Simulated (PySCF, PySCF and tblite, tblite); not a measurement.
# C5H6N2O3S: a path driven as rotation about a bond, and NMR exchange

Aim: the barrier and rate of rotation about a bond in C5H6N2O3S (`C[S@](=O)c1cnc(OC=O)[nH]1`), and what it does to NMR lines.

Programs: PySCF 2.14.0 with density-fitted response routines of our own, and tblite 0.8.0. All values are computed, except where a source is named. Atoms count from 0 throughout.

## 1. The starting structure

17 atoms, charge 0, multiplicity 1; geometry from: force field or distance geometry start.

Bonds of the start (Å): C0–H11 1.09, C0–H12 1.08, C0–H13 1.10, C0–S1 1.82, C3–C4 1.39, C3–N10 1.36, C4–H14 1.07, C4–N5 1.38, C6–N10 1.37, C6–O7 1.32, C8–H15 1.11, C8–O9 1.22, N10–H16 1.01, N5–C6 1.32, O7–C8 1.34, S1–C3 1.78, S1–O2 1.48.

## 2. GFN2-xTB relaxation, start minimum

Job settings and geometry (Å):

```
{"job": {"xc": "GFN2-xTB", "basis": "xTB", "kind": "relax"}, "charge": 0, "multiplicity": 1}
C      2.992100     0.301200     0.240000
S      1.974500    -0.359100    -1.118300
O      1.690900     0.759200    -2.050600
C      0.470500    -0.595400    -0.199800
C      0.231900    -1.447000     0.871600
N     -1.075600    -1.329300     1.280700
C     -1.621000    -0.436400     0.479700
O     -2.881500    -0.073400     0.597900
C     -3.386700     0.835300    -0.249800
O     -2.820400     1.423200    -1.153400
N     -0.718000     0.022500    -0.438600
H      3.141700    -0.470900     0.998700
H      3.943800     0.614600    -0.156900
H      2.490600     1.168900     0.683300
H      0.912900    -2.120400     1.353000
H     -4.455100     1.003200     0.008700
H     -0.897400     0.715900    -1.156200
```

Run with:

```bash
$ OMP_NUM_THREADS=1 python ens_run.py task.json out
```

This one command runs the whole study; its stages follow in the order run.

Log:

```text
step      E/eV     max force
  0    -953.26826    2.297
  1    -953.37446    1.616
  2    -953.40217    0.727
  3    -953.40858    0.351
  4    -953.41215    0.149
  5    -953.41556    0.140
  6    -953.41827    0.197
  7    -953.42155    0.189
  8    -953.42468    0.146
  9    -953.42729    0.154
 10    -953.42941    0.138
 11    -953.43147    0.143
 12    -953.43321    0.108
 13    -953.43440    0.081
 14    -953.43532    0.070
 15    -953.43620    0.076
 16    -953.43698    0.075
 17    -953.43753    0.066
 18    -953.43791    0.059
 19    -953.43831    0.049
 20    -953.43876    0.048
 21    -953.43914    0.042
 22    -953.43943    0.050
 23    -953.43972    0.045
 24    -953.44011    0.059
 25    -953.44059    0.060
 26    -953.44106    0.061
 27    -953.44149    0.060
 28    -953.44187    0.044
 29    -953.44213    0.035
 30    -953.44227    0.022
 31    -953.44233    0.018
 32    -953.44239    0.023
 33    -953.44248    0.028
 34    -953.44257    0.022
 35    -953.44262    0.016
 36    -953.44265    0.016
 37    -953.44268    0.019
 38    -953.44272    0.019
 39    -953.44275    0.013
 40    -953.44278    0.012
 41    -953.44280    0.017
 42    -953.44283    0.024
 43    -953.44287    0.025
 44    -953.44291    0.017
 45    -953.44295    0.014
 46    -953.44298    0.015
 47    -953.44301    0.017
 48    -953.44303    0.011
 49    -953.44305    0.011
 50    -953.44307    0.012
 51    -953.44310    0.017
 52    -953.44314    0.019
 53    -953.44319    0.017
 54    -953.44324    0.019
 55    -953.44328    0.021
 56    -953.44333    0.020
 57    -953.44336    0.017
 58    -953.44339    0.011
 59    -953.44340    0.011
 60    -953.44341    0.012
 61    -953.44343    0.011
 62    -953.44345    0.012
 63    -953.44347    0.012
 64    -953.44349    0.012
 65    -953.44352    0.010
 66    -953.44353    0.010
 67    -953.44355    0.010
 68    -953.44357    0.014
 69    -953.44359    0.015
 70    -953.44362    0.015
 71    -953.44367    0.017
 72    -953.44371    0.013
 73    -953.44375    0.013
 74    -953.44377    0.012
 75    -953.44379    0.013
 76    -953.44382    0.014
 77    -953.44385    0.017
 78    -953.44388    0.016
 79    -953.44391    0.013
 80    -953.44394    0.011
 81    -953.44396    0.010
 82    -953.44399    0.014
 83    -953.44401    0.011
 84    -953.44403    0.014
 85    -953.44405    0.013
 86    -953.44406    0.010
 87    -953.44408    0.013
 88    -953.44411    0.022
 89    -953.44416    0.028
 90    -953.44423    0.030
 91    -953.44432    0.025
 92    -953.44440    0.019
 93    -953.44445    0.019
 94    -953.44450    0.018
 95    -953.44453    0.015
 96    -953.44456    0.013
 97    -953.44460    0.014
 98    -953.44461    0.007
 99    -953.44462    0.005
100    -953.44462    0.005
101    -953.44463    0.004
102    -953.44463    0.004
103    -953.44463    0.003
104    -953.44463    0.004
105    -953.44463    0.004
106    -953.44464    0.005
107    -953.44464    0.005
108    -953.44465    0.005
109    -953.44465    0.007
110    -953.44466    0.009
111    -953.44467    0.010
112    -953.44468    0.007
113    -953.44469    0.008
114    -953.44470    0.009
115    -953.44472    0.012
116    -953.44474    0.011
117    -953.44476    0.007
118    -953.44476    0.004
119    -953.44476    0.004
120    -953.44477    0.004
121    -953.44477    0.004
122    -953.44477    0.004
123    -953.44477    0.003
```

Relaxing gained 0.177 eV and moved the atoms by 0.14 Å on average (rms).

## 3. Relaxed scan, rotation

Job settings and geometry (Å):

```
{"job": {"xc": "GFN2-xTB", "basis": "xTB", "coordinate": [["t", [5, 6, 7, 8], 0.5], ["t", [10, 6, 7, 8], 0.5]], "kind": "drive"}, "charge": 0, "multiplicity": 1}
C      2.914953     0.412518     0.217711
S      1.969738    -0.401887    -1.149871
O      1.525552     0.673078    -2.037163
C      0.513149    -0.721656    -0.128478
C      0.200409    -1.578661     0.893040
N     -1.095413    -1.410756     1.256748
C     -1.564832    -0.481529     0.464990
O     -2.848533    -0.049703     0.540914
C     -3.307792     0.916624    -0.248715
O     -2.700712     1.515167    -1.087427
N     -0.631494    -0.024928    -0.402211
H      3.072443    -0.319712     1.000399
H      3.864816     0.743317    -0.189798
H      2.354335     1.264049     0.586666
H      0.818545    -2.294379     1.393335
H     -4.365895     1.085521     0.000157
H     -0.726266     0.684966    -1.120208
```

Log:

```text
point  coordinate     E/eV
  0    103.400     -953.43412
  1    118.300     -953.40752
  2    133.300     -953.37543
  3    148.300     -953.34206
  4    163.400     -953.32294
  5    178.500     -953.31044
  6    193.600     -953.31243
  7    208.600     -953.31687
  8    223.600     -953.32619
  9    238.600     -953.32943
 10    253.600     -953.32832
 11    268.600     -953.32745
```

The highest point is number 5, 2.9 kcal/mol above the first.

## 4. Nudged elastic band, leg 1

The job, as its differences from that of step 3:

```diff
@@ -1,2 +1,2 @@
-{"job": {"xc": "GFN2-xTB", "basis": "xTB", "coordinate": [["t", [5, 6, 7, 8], 0.5], ["t", [10, 6, 7, 8], 0.5]], "kind": "drive"}, "charge": 0, "multiplicity": 1}
+{"job": {"xc": "GFN2-xTB", "basis": "xTB", "kind": "neb"}, "charge": 0, "multiplicity": 1}
 C      2.914953     0.412518     0.217711
```

Log:

```text
image   E - E0 / eV
  0       0.0000
  1       0.0456
  2       0.0988
  3       0.1269
  4       0.1316
  5       0.1232
  6       0.1138
```

The highest point is number 4, 3.0 kcal/mol above the first.

## 5. Saddle search, leg 1

Job settings and geometry (Å):

```
{"job": {"xc": "GFN2-xTB", "basis": "xTB", "kind": "saddle"}, "charge": 0, "multiplicity": 1}
C      3.078272     0.210948     0.329757
S      2.095493    -0.270124    -1.163137
O      1.832238     0.976533    -1.887468
C      0.562997    -0.513535    -0.236514
C      0.044273    -1.453984     0.611500
N     -1.208731    -1.090405     0.990580
C     -1.449933     0.035567     0.380348
O     -2.572560     0.800539     0.504233
C     -3.682726     0.425541    -0.154062
O     -3.786624    -0.479811    -0.913538
N     -0.409622     0.436103    -0.386311
H      3.111907    -0.638770     1.000828
H      4.076651     0.475347    -0.003660
H      2.612041     1.064781     0.808388
H      0.485242    -2.356557     0.978864
H     -4.482971     1.130734     0.121358
H     -0.305947     1.247092    -0.981166
```

Log:

```text
step      E/eV     max force
  0    -953.31314   0.0369
  1    -953.31379   0.2372
  2    -953.31202   0.0865
  3    -953.31346   0.0215
  4    -953.31368   0.0209
  5    -953.31392   0.0400
  6    -953.31421   0.0320
  7    -953.31460   0.0811
  8    -953.31438   0.0150
  9    -953.31462   0.0271
 10    -953.31493   0.0071
 11    -953.31523   0.0061
 12    -953.31536   0.0162
 13    -953.31537   0.0000
lowest wavenumbers (cm-1): -30.9 40.6 92.6 113.3 116.8 152.9
```

Point group C1; 1 imaginary mode, 31i cm⁻¹, carried by O9, O7, N5. Steps downhill from it reached both ends.

## 6. Shieldings, start: PBE/pcSseg-1 in methanol

Job settings and geometry (Å):

```
{"job": {"kind": "nmr", "xc": "PBE", "basis": "pcSseg-1", "solvent": "methanol", "pop": false}, "charge": 0, "multiplicity": 1}
C      2.914953     0.412518     0.217711
S      1.969738    -0.401887    -1.149871
O      1.525552     0.673078    -2.037163
C      0.513149    -0.721656    -0.128478
C      0.200409    -1.578661     0.893040
N     -1.095413    -1.410756     1.256748
C     -1.564832    -0.481529     0.464990
O     -2.848533    -0.049703     0.540914
C     -3.307792     0.916624    -0.248715
O     -2.700712     1.515167    -1.087427
N     -0.631494    -0.024928    -0.402211
H      3.072443    -0.319712     1.000399
H      3.864816     0.743317    -0.189798
H      2.354335     1.264049     0.586666
H      0.818545    -2.294379     1.393335
H     -4.365895     1.085521     0.000157
H     -0.726266     0.684966    -1.120208
```

Log:

```text
coarse grid: 16160 points
cycle   1  E = -926.1831941943  dE =  2.379e+00  |g| = 1.365e+00  |ddm| = 4.230e+00
cycle   2  E = -924.0242369059  dE =  2.159e+00  |g| = 3.404e+00  |ddm| = 5.506e+00
cycle   3  E = -926.4299630859  dE = -2.406e+00  |g| = 6.640e-01  |ddm| = 5.141e+00
cycle   4  E = -926.5191073691  dE = -8.914e-02  |g| = 2.257e-01  |ddm| = 8.075e-01
cycle   5  E = -926.5279500492  dE = -8.843e-03  |g| = 8.147e-02  |ddm| = 2.018e-01
cycle   6  E = -926.5292409318  dE = -1.291e-03  |g| = 2.996e-02  |ddm| = 7.402e-02
cycle   7  E = -926.5294294355  dE = -1.885e-04  |g| = 1.009e-02  |ddm| = 3.094e-02
cycle   8  E = -926.5294465061  dE = -1.707e-05  |g| = 4.378e-03  |ddm| = 8.531e-03
cycle   9  E = -926.5294500900  dE = -3.584e-06  |g| = 1.349e-03  |ddm| = 4.679e-03
final grid: 155632 points
cycle  10  E = -926.6563746271  dE =  1.258e-05  |g| = 2.537e-02  |ddm| = 4.904e-02
cycle  11  E = -926.6558549903  dE =  5.196e-04  |g| = 5.719e-02  |ddm| = 6.782e-02
cycle  12  E = -926.6564890803  dE = -6.341e-04  |g| = 7.932e-03  |ddm| = 5.216e-02
cycle  13  E = -926.6565008319  dE = -1.175e-05  |g| = 1.130e-03  |ddm| = 6.501e-03
cycle  14  E = -926.6565010365  dE = -2.045e-07  |g| = 4.928e-04  |ddm| = 1.078e-03
cycle  15  E = -926.6565010835  dE = -4.707e-08  |g| = 1.782e-04  |ddm| = 4.373e-04
cycle  16  E = -926.6565010893  dE = -5.780e-09  |g| = 5.739e-05  |ddm| = 1.928e-04
cycle  17  E = -926.6565010900  dE = -6.339e-10  |g| = 1.545e-05  |ddm| = 5.868e-05
converged SCF energy = -926.6565010900

GIAO shielding tensors (ppm)
atom      isotropic    diamagn.    paramagn.     s11        s22        s33       span
  0 C      127.094     254.638    -127.544     88.462    114.600    178.219     89.758
  1 S      160.398    1053.755    -893.357     25.631     52.361    403.201    377.570
  2 O      303.579     401.278     -97.698    108.241    316.687    485.810    377.569
  3 C       43.368     264.033    -220.665    -18.101     54.482     93.723    111.824
  4 C       60.904     254.787    -193.883     -7.044     50.784    138.973    146.017
  5 N       -3.578     338.748    -342.326   -185.145    -29.623    204.033    389.178
  6 C       34.797     256.095    -221.298    -26.335     58.301     72.426     98.761
  7 O       75.890     396.997    -321.107    -90.333    112.209    205.793    296.125
  8 C       22.241     241.612    -219.370    -76.800     67.657     75.867    152.667
  9 O      -85.778     407.307    -493.085   -344.936   -193.751    281.352    626.288
 10 N       90.733     334.575    -243.842     14.891     79.141    178.165    163.274
 11 H       29.149      30.867      -1.718     25.364     27.956     34.127      8.764
 12 H       28.480      27.951       0.529     25.672     26.023     33.743      8.071
 13 H       28.712      32.540      -3.828     25.966     28.243     31.929      5.963
 14 H       24.765      33.185      -8.420     21.379     25.353     27.563      6.185
 15 H       23.188      23.170       0.019     17.911     23.530     28.124     10.213
 16 H       20.831      37.018     -16.187     11.190     24.585     26.718     15.528
```

Wall time 31 s (1 thread of Arm Neoverse V1, shared host); peak memory 0.92 GiB.

This run: HOMO -5.53 eV, LUMO -1.84 eV; dipole 2.46 D.

## 7. Shieldings, saddle of leg 1: PBE/pcSseg-1 in methanol

Job settings and geometry (Å):

```
{"job": {"kind": "nmr", "xc": "PBE", "basis": "pcSseg-1", "solvent": "methanol", "pop": false}, "charge": 0, "multiplicity": 1}
C      3.111090     0.133327     0.293496
S      2.047357    -0.205913    -1.181321
O      1.803217     1.090990    -1.818947
C      0.543432    -0.452030    -0.209225
C      0.070860    -1.371841     0.686496
N     -1.186846    -1.034546     1.071731
C     -1.475876     0.056225     0.420429
O     -2.632782     0.771756     0.532738
C     -3.685047     0.391947    -0.211251
O     -3.697764    -0.462931    -1.034898
N     -0.463197     0.457592    -0.382358
H      3.133847    -0.762411     0.902238
H      4.106727     0.373694    -0.065256
H      2.704894     0.971311     0.848618
H      0.546550    -2.243832     1.084056
H     -4.536977     1.032831     0.064266
H     -0.389485     1.253831    -1.000812
```

Log:

```text
coarse grid: 16160 points
cycle   1  E = -926.1795039757  dE =  2.363e+00  |g| = 1.368e+00  |ddm| = 4.231e+00
cycle   2  E = -924.0131236712  dE =  2.166e+00  |g| = 3.410e+00  |ddm| = 5.545e+00
cycle   3  E = -926.4332430528  dE = -2.420e+00  |g| = 6.505e-01  |ddm| = 5.152e+00
cycle   4  E = -926.5172334014  dE = -8.399e-02  |g| = 2.242e-01  |ddm| = 7.712e-01
cycle   5  E = -926.5256626374  dE = -8.429e-03  |g| = 7.834e-02  |ddm| = 1.929e-01
cycle   6  E = -926.5268566662  dE = -1.194e-03  |g| = 2.875e-02  |ddm| = 7.404e-02
cycle   7  E = -926.5270214879  dE = -1.648e-04  |g| = 1.197e-02  |ddm| = 3.208e-02
cycle   8  E = -926.5270456769  dE = -2.419e-05  |g| = 4.926e-03  |ddm| = 1.059e-02
cycle   9  E = -926.5270503356  dE = -4.659e-06  |g| = 1.263e-03  |ddm| = 4.995e-03
final grid: 155632 points
cycle  10  E = -926.6545213982  dE =  2.143e-05  |g| = 2.627e-02  |ddm| = 4.752e-02
cycle  11  E = -926.6539884870  dE =  5.329e-04  |g| = 5.828e-02  |ddm| = 7.031e-02
cycle  12  E = -926.6546439969  dE = -6.555e-04  |g| = 7.937e-03  |ddm| = 5.396e-02
cycle  13  E = -926.6546557758  dE = -1.178e-05  |g| = 1.085e-03  |ddm| = 6.739e-03
cycle  14  E = -926.6546559568  dE = -1.810e-07  |g| = 5.032e-04  |ddm| = 1.052e-03
cycle  15  E = -926.6546560076  dE = -5.087e-08  |g| = 1.706e-04  |ddm| = 4.794e-04
cycle  16  E = -926.6546560131  dE = -5.442e-09  |g| = 5.698e-05  |ddm| = 1.805e-04
cycle  17  E = -926.6546560137  dE = -6.255e-10  |g| = 1.604e-05  |ddm| = 5.651e-05
converged SCF energy = -926.6546560137

GIAO shielding tensors (ppm)
atom      isotropic    diamagn.    paramagn.     s11        s22        s33       span
  0 C      127.716     254.423    -126.707     90.540    114.060    178.550     88.010
  1 S      160.771    1053.767    -892.995     25.928     53.105    403.281    377.354
  2 O      302.754     400.747     -97.993    106.724    316.321    485.217    378.492
  3 C       41.194     265.095    -223.901    -17.985     44.725     96.841    114.825
  4 C       59.039     254.555    -195.517     -5.786     48.668    134.234    140.020
  5 N      -14.884     337.712    -352.596   -190.211    -54.412    199.970    390.181
  6 C       37.300     256.955    -219.655    -24.880     66.675     70.106     94.986
  7 O       72.733     401.619    -328.886    -55.470     96.915    176.754    232.223
  8 C       18.002     239.874    -221.872    -83.296     66.146     71.157    154.453
  9 O      -96.640     403.240    -499.879   -360.737   -201.978    272.796    633.533
 10 N       87.249     332.638    -245.389     -4.472     88.102    178.116    182.588
 11 H       29.098      30.678      -1.579     25.326     27.888     34.081      8.755
 12 H       28.471      27.532       0.939     25.711     25.945     33.757      8.046
 13 H       28.768      31.986      -3.218     25.914     28.219     32.172      6.258
 14 H       24.719      33.308      -8.589     21.534     25.450     27.173      5.639
 15 H       23.303      23.205       0.099     19.580     22.977     27.353      7.773
 16 H       22.460      36.231     -13.771     15.843     24.174     27.363     11.519
```

Run time: 41 s. Hardware: 1 thread of Arm Neoverse V1, shared host; peak memory 0.9 GiB.

Key values: HOMO -5.60 eV, LUMO -1.52 eV; dipole 3.61 D.

Orbitals, density, ELF and potential are computed afterwards from the orbital file.

Frontier orbitals at PBE/pcSseg-1, with the share of their density that lies nearest to each atom:

| orbital | energy (eV) | lies on |
| --- | --- | --- |
| HOMO | -5.60 | O2 29 %; S1 19 %; C3, C4, C6 about 11 % each |
| LUMO | -1.52 | C8 45 %; O9 29 %; O7 11 % |

ELF in a plane through or near 8 of the atoms.

Ten even steps from ' ' (0.00) to '@' (1.00):
```
                                                        
                                                        
                                                        
                    ..                                  
                ..==++==::                              
                ..++####--  ++##..                      
          ::..    --****..--@@@@--        ......        
        ++@@%%::    ::::  ++@@@@::  ....::==####..      
        @@@@@@##++==::....**++++--..--++==##@@@@**      
        @@@@@@==--**::--**%%##%%**++++##::::@@%%==      
        ==####==--++  ++##++--++--::++++++++**==..      
            **@@@@**  ==%%##::++%%**....::--::          
            @@@@@@++  ::**==##----##..                  
            ##@@@@..  ::##++##++**@@++                  
              ..      **%%**::**@@@@##                  
                      **%%==  --%%%%==                  
                      ..==      ....                    
                                                        
                                                        
                                                        
```
The map spans 14.3 Å across and 10.0 Å up, centred on the molecule. Atoms in the plane (x, y in Å): C0 (-3.1, 0.1), N5 (1.1, -1.5), C6 (1.5, -0.3), C8 (3.7, 0.3), N10 (0.5, 0.6), H11 (-3.2, -1.0), H12 (-4.1, 0.5), H16 (0.5, 1.6).

On the surface of density 0.002 e/bohr³ the electrostatic potential runs from -1.93 V near N5 to 2.12 V near H16.

(Part 1 of 2 ends here.)
